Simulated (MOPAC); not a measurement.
# GeSiH3Cl2OF (SMILES F[Si](Cl)(Cl)[O][GeH3]): PM6-DH+ (COSMO ε = 10, solvent radius 3 angstrom, surface segments 42), part 2 of 2

MOPAC 23.2.5. Earlier steps stand in the parts before.

### 3 The distorted shape, same level

File mol.sdf:

```

     RDKit          3D

  9  8  0  0  0  0  0  0  0  0999 V2000
   -2.4822   -0.4799   -1.3946 F   0  0  0  0  0  0  0  0  0  0  0  0
   -0.7975   -0.3507   -1.0934 Si  0  0  0  0  0  4  0  0  0  0  0  0
   -0.2436    0.9064   -2.4839 Cl  0  0  0  0  0  0  0  0  0  0  0  0
   -0.0982   -2.3180   -1.4235 Cl  0  0  0  0  0  0  0  0  0  0  0  0
   -0.5992    0.0309    0.2850 O   0  0  0  0  0  0  0  0  0  0  0  0
    0.8496    0.5736    1.2586 Ge  0  0  0  0  0  4  0  0  0  0  0  0
    1.7441   -0.7308    1.4397 H   0  0  0  0  0  0  0  0  0  0  0  0
    1.4283    1.6806    0.6053 H   0  0  0  0  0  0  0  0  0  0  0  0
    0.2169    0.8788    2.7160 H   0  0  0  0  0  0  0  0  0  0  0  0
  2  1  1  0
  3  2  1  0
  4  2  1  0
  5  2  1  0
  6  5  1  0
  7  6  1  0
  8  6  1  0
  9  6  1  0
M  END
$$$$
```

File input.mop:

```
PM6-DH+ RSOLV=3.0 NSPA=42 EPS=10 BONDS SUPER 1SCF MULLIK VECTORS THREADS=1 AUX(PRECISION=6)


F  -2.48220 1 -0.47990 1 -1.39460 1
Si -0.79750 1 -0.35070 1 -1.09340 1
Cl -0.24360 1  0.90640 1 -2.48390 1
Cl -0.09820 1 -2.31800 1 -1.42350 1
O  -0.59920 1  0.03090 1  0.28500 1
Ge  0.84960 1  0.57360 1  1.25860 1
H   1.74410 1 -0.73080 1  1.43970 1
H   1.42830 1  1.68060 1  0.60530 1
H   0.21690 1  0.87880 1  2.71600 1
```

The run is started by

```
$ obabel mol.sdf -omop -xk "PM6-DH+ RSOLV=3.0 NSPA=42 EPS=10 BONDS SUPER 1SCF MULLIK VECTORS THREADS=1 AUX(PRECISION=6)" -O input.mop
$ mopac input.mop
```

input.out:

```text
MOPAC v23.2.5
PM6-DH+ CALCULATION RESULTS

 *  PM6-DH+    - CORRECT DISPERSION AND HYDROGEN BOND TERMS USING PM6-DH+
 *  EPS=10     - USE COSMO IMPLICIT SOLVATION MODEL
 *  RSOLV=  3.000
 *  NSPA=   42
 *  1SCF       - DO 1 SCF AND THEN STOP
 *  THREADS=1  - MULTI-THREADING NOT USED
 *  AUX        - OUTPUT AUXILIARY INFORMATION
 *  VECTORS    - FINAL EIGENVECTORS TO BE PRINTED
 *  BONDS      - FINAL BOND-ORDER MATRIX TO BE PRINTED
 *  SUPER      - PRINT SUPERDELOCALIZABILITIES
 *  MULLIK     - THE MULLIKEN ANALYSIS TO BE PERFORMED
PM6-DH+ RSOLV=3.0 NSPA=42 EPS=10 BONDS SUPER 1SCF MULLIK VECTORS THREADS=1 AUX(PRECISION=6)

   ATOM   CHEMICAL          X               Y               Z
  NUMBER   SYMBOL      (ANGSTROMS)     (ANGSTROMS)     (ANGSTROMS)

     1       F         -2.48220000  *  -0.47990000  *  -1.39460000  *
     2      Si         -0.79750000  *  -0.35070000  *  -1.09340000  *
     3      Cl         -0.24360000  *   0.90640000  *  -2.48390000  *
     4      Cl         -0.09820000  *  -2.31800000  *  -1.42350000  *
     5       O         -0.59920000  *   0.03090000  *   0.28500000  *
     6      Ge          0.84960000  *   0.57360000  *   1.25860000  *
     7       H          1.74410000  *  -0.73080000  *   1.43970000  *
     8       H          1.42830000  *   1.68060000  *   0.60530000  *
     9       H          0.21690000  *   0.87880000  *   2.71600000  *

          CARTESIAN COORDINATES

    NO.       ATOM           X           Y           Z

     1         F         -2.4822     -0.4799     -1.3946
     2        Si         -0.7975     -0.3507     -1.0934
     3        Cl         -0.2436      0.9064     -2.4839
     4        Cl         -0.0982     -2.3180     -1.4235
     5         O         -0.5992      0.0309      0.2850
     6        Ge          0.8496      0.5736      1.2586
     7         H          1.7441     -0.7308      1.4397
     8         H          1.4283      1.6806      0.6053
     9         H          0.2169      0.8788      2.7160

 "Third-Generation Hydrogen-Bonding Corrections for Semiempirical QM Methods and Force Fields"

           Empirical Formula: H3 O F Si Cl2 Ge  =     9 atoms

      MOLECULAR POINT GROUP   :   C1

      RHF CALCULATION, NO. OF DOUBLY OCCUPIED LEVELS = 19

          *********************************************
          *                                           *
          *                 WARNING                   *
          *                                           *
          *********************************************

          Dispersion parameters missing for Silicon
          Dispersion parameters missing for Germanium

          *********************************************
          *                                           *
          *              END OF WARNING               *
          *                                           *
          *********************************************

 -------------------------------------------------------------------------------
 PM6-DH+ RSOLV=3.0 NSPA=42 EPS=10 BONDS SUPER 1SCF MULLIK VECTORS THREADS=1 AUX(PRECISION=6)

     1SCF WAS SPECIFIED, SO BFGS WAS NOT USED
     SCF FIELD WAS ACHIEVED

                              PM6-DH+ CALCULATION

          FINAL HEAT OF FORMATION =        -53.77849 KCAL/MOL =    -225.00919 KJ/MOL
          VAN DER WAALS AREA      =        187.16 SQUARE ANGSTROMS

          DIELECTRIC ENERGY       =         -0.42177 EV
          COSMO AREA              =        187.16 SQUARE ANGSTROMS
          COSMO VOLUME            =        193.60 CUBIC ANGSTROMS

          IONIZATION POTENTIAL    =         11.165225 EV
          HOMO LUMO ENERGIES (EV) =        -11.165 -1.065
          NO. OF FILLED LEVELS    =         19
          MOLECULAR WEIGHT        =        209.6030         POINT GROUP:  C1

          MOLECULAR DIMENSIONS (Angstroms)

            Atom       Atom       Distance
            H     9   Cl     4     5.23968
            H     7    F     1     4.52559
            H     9   Cl     3     2.80325

          SCF CALCULATIONS        =          2

          WALL-CLOCK TIME         =      0.027 SECONDS
          COMPUTATION TIME        =      0.024 SECONDS

   ATOM   CHEMICAL          X               Y               Z
  NUMBER   SYMBOL      (ANGSTROMS)     (ANGSTROMS)     (ANGSTROMS)

     1       F         -2.48220000  *  -0.47990000  *  -1.39460000  *
     2      Si         -0.79750000  *  -0.35070000  *  -1.09340000  *
     3      Cl         -0.24360000  *   0.90640000  *  -2.48390000  *
     4      Cl         -0.09820000  *  -2.31800000  *  -1.42350000  *
     5       O         -0.59920000  *   0.03090000  *   0.28500000  *
     6      Ge          0.84960000  *   0.57360000  *   1.25860000  *
     7       H          1.74410000  *  -0.73080000  *   1.43970000  *
     8       H          1.42830000  *   1.68060000  *   0.60530000  *
     9       H          0.21690000  *   0.87880000  *   2.71600000  *

                             CARTESIAN COORDINATES

   1    F       -2.482200000    -0.479900000    -1.394600000
   2   Si       -0.797500000    -0.350700000    -1.093400000
   3   Cl       -0.243600000     0.906400000    -2.483900000
   4   Cl       -0.098200000    -2.318000000    -1.423500000
   5    O       -0.599200000     0.030900000     0.285000000
   6   Ge        0.849600000     0.573600000     1.258600000
   7    H        1.744100000    -0.730800000     1.439700000
   8    H        1.428300000     1.680600000     0.605300000
   9    H        0.216900000     0.878800000     2.716000000

           Empirical Formula: H3 O F Si Cl2 Ge  =     9 atoms

      MOLECULAR POINT GROUP   :   C1

                EIGENVECTORS

   Root No.      11        12        13        14        15        16        17        18

                11 A      12 A      13 A      14 A      15 A      16 A      17 A      18 A

               -14.799   -14.203   -13.220   -12.465   -12.213   -11.989   -11.620   -11.387

  S   F    1    0.0111   -0.0378    0.0030   -0.0052    0.0176   -0.0015    0.0053    0.0014
  Px  F    1   -0.1384    0.4616   -0.0359   -0.0969    0.1395    0.0166    0.0271   -0.0138
  Py  F    1    0.2319    0.1034    0.2261   -0.0425    0.0283    0.0174   -0.1276    0.0220
  Pz  F    1    0.7114    0.0790   -0.0698   -0.0740   -0.1631   -0.0214    0.0165   -0.0044
  S  Si    2    0.0653   -0.1256    0.0438    0.0519    0.0167   -0.0170    0.0047    0.0134
  Px Si    2    0.1295   -0.1473    0.0371   -0.0701    0.1255   -0.0151    0.0381    0.0155
  Py Si    2    0.0243   -0.0005   -0.2789    0.0256    0.0322   -0.0692    0.0349   -0.0093
  Pz Si    2    0.0211    0.1739    0.0419    0.1231    0.1109    0.0140    0.0115    0.0262
  x2 Si    2    0.0463    0.2018   -0.0758   -0.2139    0.0959    0.0212    0.0410    0.0110
  xz Si    2   -0.0031    0.2324    0.0049    0.0760   -0.0925   -0.0212    0.0245    0.0199
  z2 Si    2   -0.1515   -0.0378   -0.1271   -0.1393   -0.1234    0.0242   -0.0097    0.0221
  yz Si    2   -0.0667    0.1082    0.2231   -0.0960   -0.0146   -0.1422   -0.0180   -0.0251
  xy Si    2    0.0063    0.0308   -0.1832   -0.0239    0.0450   -0.0124   -0.1384    0.0385
  S  Cl    3   -0.0224    0.0902    0.0645   -0.0002    0.0003   -0.0045    0.0032   -0.0043
  Px Cl    3    0.0849    0.0582    0.2121   -0.3591    0.7181   -0.0022   -0.3845    0.1018
  Py Cl    3   -0.0268    0.4177    0.1833    0.5526    0.1732   -0.0928    0.0594   -0.4179
  Pz Cl    3    0.1558   -0.3106   -0.4124    0.3847    0.3978    0.0000   -0.1414   -0.2487
  x2 Cl    3   -0.0010    0.0060   -0.0031    0.0034    0.0018    0.0015   -0.0009    0.0035
  xz Cl    3    0.0020   -0.0002   -0.0007   -0.0033    0.0025    0.0021   -0.0004   -0.0011
  z2 Cl    3    0.0051    0.0014   -0.0028    0.0050    0.0010   -0.0008   -0.0001    0.0033
  yz Cl    3   -0.0031    0.0031   -0.0011    0.0009   -0.0019    0.0013   -0.0010   -0.0008
  xy Cl    3   -0.0054    0.0024   -0.0004    0.0021   -0.0022    0.0010   -0.0024    0.0003
  S  Cl    4   -0.0158    0.0455   -0.0787   -0.0169    0.0016   -0.0004   -0.0029    0.0051
  Px Cl    4    0.0552    0.0500   -0.2218   -0.2896    0.3157   -0.0370    0.8047   -0.1041
  Py Cl    4    0.1016   -0.3096    0.6272    0.0391    0.0484   -0.0439    0.2783   -0.2412
  Pz Cl    4    0.0654    0.0555    0.0716    0.4484    0.2150    0.2226    0.2306    0.7208
  x2 Cl    4   -0.0041    0.0056   -0.0030    0.0029   -0.0007   -0.0002    0.0002   -0.0012
  xz Cl    4   -0.0011    0.0009    0.0002   -0.0011   -0.0009   -0.0018    0.0012    0.0006
  z2 Cl    4   -0.0005    0.0024   -0.0020    0.0010   -0.0012    0.0006   -0.0006   -0.0000
  yz Cl    4    0.0036    0.0043    0.0000    0.0073    0.0021    0.0012    0.0008   -0.0020
  xy Cl    4    0.0042    0.0004   -0.0006   -0.0036    0.0035   -0.0003    0.0017   -0.0002
  S   O    5   -0.0570   -0.0602    0.0047   -0.0305   -0.0031    0.0310   -0.0045   -0.0329
  Px  O    5    0.4326    0.2059   -0.0395   -0.0107   -0.1574   -0.0412   -0.0410    0.0541
  Py  O    5    0.0226   -0.0819    0.1919    0.0055   -0.0352   -0.1909    0.0713    0.1730
  Pz  O    5    0.0200   -0.3381   -0.0097    0.0398    0.0781    0.1887   -0.0038   -0.1219
  S  Ge    6   -0.1619   -0.0084   -0.0016   -0.0082   -0.0147   -0.0455   -0.0049    0.0041
  Px Ge    6   -0.1046    0.1487   -0.0367   -0.0322    0.0146    0.0347   -0.0152   -0.1337
  Py Ge    6   -0.1080    0.0114    0.0662   -0.0354   -0.0236    0.4861    0.0239    0.0182
  Pz Ge    6   -0.1728   -0.0734   -0.0183    0.0371    0.0392   -0.3897    0.0143    0.1839
  S   H    7   -0.0741    0.0340   -0.0495    0.0096    0.0256   -0.3798   -0.0191   -0.0547
  S   H    8   -0.1346    0.0610    0.0274   -0.0519   -0.0240    0.4866    0.0002   -0.1265
  S   H    9   -0.1579   -0.0796    0.0061    0.0271    0.0129   -0.2508    0.0171    0.1994

   Root No.      19        20        21        22        23        24        25        26

                19 A      20 A      21 A      22 A      23 A      24 A      25 A      26 A

               -11.165    -1.065    -0.132     0.286     0.671     0.972     1.465     1.874

  S   F    1    0.0040   -0.0351   -0.0071    0.0274    0.0060    0.0355    0.0101    0.0054
  Px  F    1   -0.0174   -0.1950    0.0907   -0.0184   -0.0006    0.0930    0.0310    0.0537
  Py  F    1    0.0115   -0.0363    0.0304   -0.0082    0.1686   -0.0422   -0.0847    0.0003
  Pz  F    1    0.0319   -0.0928    0.0660    0.0029   -0.0580   -0.1045    0.0249   -0.0414
  S  Si    2    0.0192    0.5267   -0.2949   -0.0217   -0.0223   -0.3462   -0.0642   -0.0671
  Px Si    2    0.0473    0.0515   -0.2847    0.4348    0.0604    0.1152    0.0206   -0.0947
  Py Si    2   -0.0126    0.0022   -0.1534   -0.0790   -0.1816    0.0925    0.8072    0.0328
  Pz Si    2    0.0191    0.0153   -0.2808   -0.2686    0.1025    0.5521   -0.2167    0.0924
  x2 Si    2    0.0275    0.0622   -0.0662    0.6475   -0.0004    0.2861    0.0256   -0.2380
  xz Si    2    0.0849   -0.2136   -0.0860   -0.2695   -0.2702   -0.1925   -0.0644   -0.2901
  z2 Si    2    0.0327   -0.1523    0.4578    0.1671   -0.0612   -0.2157    0.0205   -0.3116
  yz Si    2   -0.0135   -0.0290    0.1543    0.2812    0.0469   -0.2419   -0.0372    0.6499
  xy Si    2    0.0175   -0.0989   -0.0232   -0.1029    0.8907   -0.1573    0.1498   -0.1371
  S  Cl    3    0.0023   -0.0312    0.0133   -0.0022   -0.0008    0.0329   -0.0377    0.0245
  Px Cl    3    0.0253    0.0403    0.0467   -0.1713   -0.1509   -0.1391    0.0860   -0.0844
  Py Cl    3    0.1429    0.2007    0.0228    0.1556    0.0396   -0.2083    0.0983   -0.1595
  Pz Cl    3    0.0751   -0.2629    0.2003    0.0890   -0.0739    0.0855   -0.2428    0.0974
  x2 Cl    3   -0.0014   -0.0033   -0.0027   -0.0094   -0.0054    0.0045    0.0013    0.0009
  xz Cl    3    0.0000   -0.0031    0.0011    0.0107    0.0086    0.0043   -0.0020    0.0017
  z2 Cl    3   -0.0008    0.0050   -0.0088   -0.0084    0.0063    0.0042    0.0045    0.0029
  yz Cl    3   -0.0006   -0.0101    0.0055   -0.0036   -0.0043    0.0032   -0.0023    0.0058
  xy Cl    3    0.0005    0.0007    0.0041   -0.0052   -0.0048   -0.0088    0.0003   -0.0061
  S  Cl    4    0.0006   -0.0280    0.0113   -0.0011    0.0045    0.0224    0.0395   -0.0100
  Px Cl    4    0.0464    0.0650    0.0258   -0.1438    0.0695   -0.1408   -0.1351    0.0531
  Py Cl    4    0.0276   -0.3099    0.1142   -0.0526    0.0939    0.1663    0.2719   -0.1061
  Pz Cl    4   -0.2164   -0.0672    0.1082    0.1159    0.0134   -0.0912    0.1010    0.0368
  x2 Cl    4   -0.0009   -0.0084    0.0041   -0.0065    0.0082    0.0015    0.0026   -0.0034
  xz Cl    4   -0.0017   -0.0017    0.0024    0.0048   -0.0023   -0.0023    0.0014    0.0011
  z2 Cl    4   -0.0002   -0.0051    0.0026   -0.0019    0.0002    0.0046    0.0027   -0.0043
  yz Cl    4    0.0016    0.0044   -0.0066   -0.0078   -0.0022    0.0063   -0.0035   -0.0040
  xy Cl    4   -0.0008   -0.0038   -0.0009    0.0093   -0.0044    0.0105    0.0048   -0.0038
  S   O    5   -0.0375   -0.2203   -0.0942    0.0681   -0.0170   -0.0977   -0.0037    0.0070
  Px  O    5    0.1749   -0.1295   -0.0646   -0.0046   -0.0283   -0.0830   -0.0266    0.1249
  Py  O    5   -0.1943   -0.0555   -0.0565    0.0235   -0.0223    0.0147   -0.2065   -0.2396
  Pz  O    5   -0.1293   -0.0091   -0.2293    0.0435   -0.0149   -0.2222    0.0174    0.0400
  S  Ge    6   -0.0060    0.1490    0.1580   -0.0438    0.0127    0.0899    0.0187    0.0378
  Px Ge    6   -0.3550   -0.4086   -0.4183    0.0858   -0.0335   -0.1760   -0.0148    0.1554
  Py Ge    6    0.3701   -0.1580   -0.1646    0.0365   -0.0075   -0.0682   -0.1334   -0.2141
  Pz Ge    6    0.3604   -0.2875   -0.3212    0.0677   -0.0313   -0.1855   -0.0225   -0.0125
  S   H    7   -0.4405   -0.0472    0.0180    0.0072   -0.0030   -0.0461   -0.1053   -0.2792
  S   H    8   -0.0279   -0.0381    0.0111    0.0097   -0.0118   -0.0862    0.0573    0.0614
  S   H    9    0.4850   -0.0213    0.0462    0.0137    0.0054    0.0281    0.0271    0.0827

           SUPERDELOCALIZABILITIES

 Mulliken electronegativity:        6.115009
 Parr & Pople absolute hardness:    5.050217
 Schuurmann MO shift alpha:        -6.115009

 Ehomo:                           -11.165225
 Elumo:                            -1.064792

  a   n        Dn(r)        De(r)   q(r) - Z(r)

  F   1    -0.081035    -0.672952    -7.390515
 Si   2    -1.944989    -0.364410    -3.495853
 Cl   3    -1.292665    -1.043636    -8.426213
 Cl   4    -0.500642    -0.897373    -7.213033
  O   5    -0.132818    -0.226518    -1.574728
 Ge   6    -0.065126    -0.421954    -3.849755

 Total:    -4.017275    -3.626844

  a   n        piS(r)

  F   1    -0.059928
 Si   2    -0.302330
 Cl   3    -0.118480
 Cl   4    -0.092350
  O   5    -0.127271
 Ge   6    -0.244464

 Total:    -0.944823

  a   n       homo-1         homo         lumo       lumo+1

  F   1     0.069311     0.147009     4.916651     1.355282
 Si   2     0.431569     1.265078    36.356165    51.607444
 Cl   3    24.999276     3.622042    19.528010    28.869917
 Cl   4    24.837903     2.700647    12.190908     4.365650
  O   5     6.187099     0.563911     6.914961     4.020950
 Ge   6     1.085791     0.215073     0.510478     0.084257

              NET ATOMIC CHARGES AND DIPOLE CONTRIBUTIONS

  ATOM NO.   TYPE          CHARGE      No. of ELECS.   s-Pop       p-Pop       d-Pop
    1          F          -0.390508        7.3905     1.95037     5.44014
    2         Si           0.504150        3.4959     0.88784     1.21514     1.39286
    3         Cl          -0.036019        7.0360     1.99031     5.04303     0.00267
    4         Cl          -0.240165        7.2402     1.99318     5.24475     0.00223
    5          O          -0.406150        6.4062     1.60230     4.80385
    6         Ge           0.360522        3.6395     1.19890     2.44058
    7          H           0.073061        0.9269     0.92694
    8          H           0.058763        0.9412     0.94124
    9          H           0.076346        0.9237     0.92365
 DIPOLE           X         Y         Z       TOTAL
 POINT-CHG.     6.615     4.041     5.335     9.410
 HYBRID        -1.046    -0.532    -0.660     1.347
 SUM            5.569     3.509     4.675     8.074

          ATOMIC ORBITAL ELECTRON POPULATIONS

     Atom    s        px        py        pz      x^2-y^2     xz        z^2       yz        xy
    1  F   1.95037   1.61224   1.91676   1.91114
    2 Si   0.88784   0.35989   0.44974   0.40551   0.26974   0.27536   0.33649   0.33389   0.17738
    3 Cl   1.99031   1.80881   1.66097   1.57325   0.00036   0.00039   0.00071   0.00084   0.00036
    4 Cl   1.99318   1.85537   1.49263   1.89675   0.00070   0.00008   0.00033   0.00059   0.00054
    5  O   1.60230   1.57617   1.65210   1.57558
    6 Ge   1.19890   0.65404   0.94199   0.84455
    7  H   0.92694
    8  H   0.94124
    9  H   0.92365

          BONDING CONTRIBUTION OF EACH M.O.

  0.2263  1.3651  0.1359  0.1055  1.6173  1.3499  1.1483  1.1985  0.5537  1.0969
  0.7217  1.3093  1.4175  0.6850  0.5187  1.8948  0.3116  0.4649  1.8145 -1.7674
 -1.1494 -0.7716 -0.5641 -1.2958 -1.4633 -1.2343 -1.1848 -1.8811 -1.8926 -1.4151
 -1.8250 -1.4747 -0.0038 -0.0020 -0.0025 -0.0003 -0.0007 -0.0034 -0.0016 -0.0013
 -0.0003 -0.0002

            (VALENCIES)   BOND ORDERS

     1  F     (1.006)     2 Si 0.945     3 Cl 0.023     4 Cl 0.019     5  O 0.015

     2 Si     (5.219)     5  O 1.747     3 Cl 1.375     4 Cl 1.096     1  F 0.945     6 Ge 0.036

     3 Cl     (1.466)     2 Si 1.375     4 Cl 0.033     5  O 0.026     1  F 0.023

     4 Cl     (1.179)     2 Si 1.096     3 Cl 0.033     5  O 0.022     1  F 0.019

     5  O     (2.479)     2 Si 1.747     6 Ge 0.646     3 Cl 0.026     4 Cl 0.022     1  F 0.015

     6 Ge     (3.601)     9  H 0.969     8  H 0.965     7  H 0.965     5  O 0.646     2 Si 0.036

     7  H     (0.995)     6 Ge 0.965

     8  H     (0.997)     6 Ge 0.965

     9  H     (0.994)     6 Ge 0.969

           MULLIKEN POPULATION ANALYSIS

        MULLIKEN POPULATIONS AND CHARGES

      NO.  ATOM   POPULATION      CHARGE
        1    F     7.421245     -0.421245
        2   Si     3.142057      0.857943
        3   Cl     7.169417     -0.169417
        4   Cl     7.330655     -0.330655
        5    O     6.518626     -0.518626
        6   Ge     3.665946      0.334054
        7    H     0.914682      0.085318
        8    H     0.931349      0.068651
        9    H     0.906023      0.093977

 *                    *
 * JOB ENDED NORMALLY *
 *                    *

 TOTAL JOB TIME:             0.04 SECONDS

 == MOPAC DONE ==
```

Run time: 0.06 s. Hardware: 1 thread of Arm Neoverse N1, shared host.

Atomic charges (e):

```
atom  program's own  Mulliken
  F1         -0.391    -0.421
 Si2         +0.504    +0.858
 Cl3         -0.036    -0.169
 Cl4         -0.240    -0.331
  O5         -0.406    -0.519
 Ge6         +0.361    +0.334
  H7         +0.073    +0.085
  H8         +0.059    +0.069
  H9         +0.076    +0.094
```

### 4 Outcome

What follows sums up all 2 parts.

Level: PM6-DH+ (COSMO ε = 10, solvent radius 3 angstrom, surface segments 42).

```
                              quantity           value
            first shape: dipole moment          5.66 D
              first shape: HOMO energy       -11.14 eV
              first shape: LUMO energy        -0.80 eV
            first shape: HOMO–LUMO gap        10.35 eV
        first shape: heat of formation  -83.7 kcal/mol
        distorted shape: dipole moment          8.07 D
          distorted shape: HOMO energy       -11.16 eV
          distorted shape: LUMO energy        -1.06 eV
        distorted shape: HOMO–LUMO gap        10.10 eV
    distorted shape: heat of formation  -53.8 kcal/mol
energy change with the atoms displaced        1.297 eV
```

In words: With the atoms displaced the energy rises by 1.30 eV (125 kJ/mol). The first shape isn't relaxed at this level, so the change isn't measured from a minimum. Mulliken charges (distorted shape) run from -0.52 on O5 to +0.86 on Si2.
